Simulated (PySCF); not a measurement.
# From one method to the next for FrH, part 2 of 3

PySCF 2.14.0; each run moves one setting of the base script, with the edits that it forces. The steps go on from the part before.

### 3 Stability test

Edit 1 changes step after the SCF: optimize → stability.

File input.py:

```python
from pyscf import gto, dft

mol = gto.M(
    atom='Fr 0 0 0; H 0 0 2.272',
    basis='crenbl',
    ecp={'Fr': 'crenbl'},
    charge=0,
    spin=0,
    verbose=4,
)
mf = dft.RKS(mol, xc='wb97x')
mf.kernel()
mf.stability(internal=True, external=True)
mf.dip_moment()
print('orbital energies (hartree):', mf.mo_energy[..., max(0, mol.nelec[1]-3):mol.nelec[0]+3].round(4))
```

Launch:

```console
> OMP_NUM_THREADS=1 python input.py
```

The log of the run:

```text
[... 50 set-up lines left out, the same as in an earlier log ...]
init E= -11.7014247842907
  HOMO = -0.33426342590657  LUMO = -0.1302762143955  gap/eV = 5.55077
cycle= 1 E= -19.7223952262445  delta_E= -8.02  |g|= 0.456  |ddm|= 47.3
  HOMO = -0.157615916672939  LUMO = 0.0229926983988342  gap/eV = 4.91461
cycle= 2 E= -19.7611771228673  delta_E= -0.0388  |g|= 0.103  |ddm|= 5.66
  HOMO = -0.237445038990435  LUMO = 0.0189835318763092  gap/eV = 6.97778
cycle= 3 E= -19.7644109727871  delta_E= -0.00323  |g|= 0.0395  |ddm|= 1.17
  HOMO = -0.226966138941991  LUMO = 0.0187203757741252  gap/eV = 6.68547
cycle= 4 E= -19.7649508869688  delta_E= -0.00054  |g|= 0.00355  |ddm|= 0.194
  HOMO = -0.225523637353056  LUMO = 0.0195566944247565  gap/eV = 6.66898
cycle= 5 E= -19.7649774850906  delta_E= -2.66e-05  |g|= 0.00146  |ddm|= 0.0533
  HOMO = -0.225600307077478  LUMO = 0.0198726752423699  gap/eV = 6.67966
cycle= 6 E= -19.7649845624115  delta_E= -7.08e-06  |g|= 0.000385  |ddm|= 0.0235
  HOMO = -0.225393787731715  LUMO = 0.0199457671113394  gap/eV = 6.67603
cycle= 7 E= -19.7649849752553  delta_E= -4.13e-07  |g|= 5.35e-05  |ddm|= 0.0111
  HOMO = -0.225376257442794  LUMO = 0.0199551488827294  gap/eV = 6.67581
cycle= 8 E= -19.7649849810774  delta_E= -5.82e-09  |g|= 1.49e-05  |ddm|= 0.00227
  HOMO = -0.225372802001979  LUMO = 0.019955065791714  gap/eV = 6.67571
cycle= 9 E= -19.7649849816327  delta_E= -5.55e-10  |g|= 3.88e-06  |ddm|= 0.000272
  HOMO = -0.225371404229824  LUMO = 0.0199554606777705  gap/eV = 6.67568
Extra cycle  E= -19.7649849816598  delta_E= -2.71e-11  |g|= 1.87e-06  |ddm|= 4.94e-05
converged SCF energy = -19.7649849816598
rhf_internal: lowest eigs of H = [0.49438725 0.55646822 0.55648083]
<class 'pyscf.dft.rks.RKS'> wavefunction is stable in the internal stability analysis
rhf_real2complex: lowest eigs of H = [0.10740997 0.14628945 0.1463003 ]
<class 'pyscf.dft.rks.RKS'> wavefunction is stable in the real -> complex stability analysis
rhf_external: lowest eigs of H = [0.08130057 0.14412491 0.14416475]
<class 'pyscf.dft.rks.RKS'> wavefunction is stable in the RHF/RKS -> UHF/UKS stability analysis
Dipole moment(X, Y, Z, Debye):  0.00000, -0.00000, -7.27493
orbital energies (hartree): [-0.5816 -0.5815 -0.2254  0.02    0.0458  0.0458]
```

It took 7.2 s on 1 thread of Intel Xeon Platinum 8488C, shared host.

Result: E(SCF) = -19.764985 Eh (no change), 9 cycles, μ = 7.27 D, internal stable; real -> complex stable; RHF/RKS -> UHF/UKS stable.

The bond length is a typed value, not an optimised one.

(Part 2 of 3 ends here.)
